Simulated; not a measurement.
# ScB: from a guess to a relaxed structure, part 2 of 2

The task: take a trial cell of ScB to zero force and stress.

DFT PBE, scalar-relativistic, plane waves, PAW. The steps go on from the part before.

**4. Variant: ecutwfc 51.4 Ry, ecutrho_ratio 4**

The input, input.yaml:

```yaml
crystal:
  lattice:
    - [2.962256284, 0.0, 0.0]
    - [0.0, 2.962256284, 0.0]
    - [0.0, 0.0, 2.9686303836]
  atoms:
    - { symbol: Sc, position: [0.5, 0.5, 0.5] }
    - { symbol: B, position: [0.0, 0.0, 0.0] }
basis:
  ecutwfc: "51.4 Ry"
  ecutrho_ratio: 4
kpoints:
  mp_grid: { grid: [20, 20, 16] }
hamiltonian:
  xc: pbe
scf:
  occupations: { method: gaussian, width: 0.1 }
output:
  forces: true
  eigenvalues: true
  stress: true
```

Run with:

```
> dft run input.yaml --threads 1 --pin off --max-ram 2048MiB --backend cpu --events-out ev --progress --plain --runs-dir out
```

Output, cut to the lines that bear on the results:

```text
Warning: RAYON_NUM_THREADS=1 ignored (pool sized by the plan → 1); use --threads N
[...]
Pseudopotentials: kind: paw
Pseudopotential: Sc, paw, valence charge 11, recommended cutoff 420 eV (normal), Sc.paw
Pseudopotential: B, paw, valence charge 3, recommended cutoff 420 eV (normal), B.paw
Functional definition: PBE
[...]
Crystal: 2 atoms, lattice volume = 26.050 Å³
[...]
  atom   1  Sc     0.00000000     0.00000000     0.00000000
  atom   2  B      0.00000000     0.00000000     0.00000000
[...]
--- Stress (GPa, compression-positive) ---
       -0.010614       0.000000       0.000000
        0.000000      -0.010614       0.000000
        0.000000       0.000000      -0.010032
  P = ⅓ Tr σ = -0.0104 GPa (-0.104 kbar)
--- Band table (eV; the first three rows and the last of 594) ---
  k-point 0: bands = ["-37.1336", "-15.5294", "-15.5254", "-15.5254", "2.2214", "11.4495", "11.4511", "14.6215", "14.6622", "14.6622", "16.0043"]
[...]
```

Run time: 13 s. Hardware: 1 thread of Intel Xeon 6975P-C (Granite Rapids), shared host; peak memory 0.67 GiB.

| run | ending | energy change | pressure (GPa) | gap (eV) | force (eV/Å) | cycles | time |
| --- | --- | --- | --- | --- | --- | --- | --- |
| step 3 | converged | 0 | 0.0 | 0.00 | 0.00 | - | 69 s |
| variant | converged | -1.2 meV/atom | 0.0 | 0.00 | 0.00 | 6 | 13 s |

Changing the cutoff and numerical grids moves the energy by -1.2 meV/atom.

**5. Outcome**

This closing draws on all 2 parts.

```
                              quantity                                                                      value
symmetry at the end (tolerance 0.05 Å)                                                space group Pm-3m (No. 221)
                     conventional cell  a = 2.964 Å, b = 2.964 Å, c = 2.964 Å, α = 90.00°, β = 90.00°, γ = 90.00°
                                volume                                                              13.02 Å³/atom
              energy over the elements                                                              +0.02 eV/atom
                       gap on the mesh                                                               none (metal)
```

The symmetry goes from space group P4/mmm (No. 123) to space group Pm-3m (No. 221) (read at 0.05 Å; 0.001 Å gives P4/mmm (No. 123)), at nearly the size of the first guess. The formation energy of this structure is too near zero to say whether it is bound against the elements. No finished test with a distortion of lower symmetry is shown, so the end may be a saddle point.
